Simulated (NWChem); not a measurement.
C3H5F; SMILES C=C(C)F

All runs: NWChem. The geometry was optimised at PBE-D3(BJ)/def2-SVP. Total energies compare along this basis series because the functional is fixed.

| level | basis functions | energy (Ha) | highest occupied level (eV) | orbital gap (eV) | dipole (D) |
|---|---|---|---|---|---|
| B3LYP/cc-pVDZ | 81 | -217.1572 | -6.84 | 7.29 | 1.44 |
| B3LYP/aug-cc-pVDZ | 137 | -217.1765 | -7.09 | 6.77 | 1.61 |
| B3LYP/cc-pVTZ | 190 | -217.2354 | [?] | [?] | [?] |

Problem. Some entries are withheld; supply them.

Solution. 
- B3LYP/cc-pVTZ, highest occupied level (eV): -7.03
- B3LYP/cc-pVTZ, orbital gap (eV): 7.20
- B3LYP/cc-pVTZ, dipole (D): 1.53
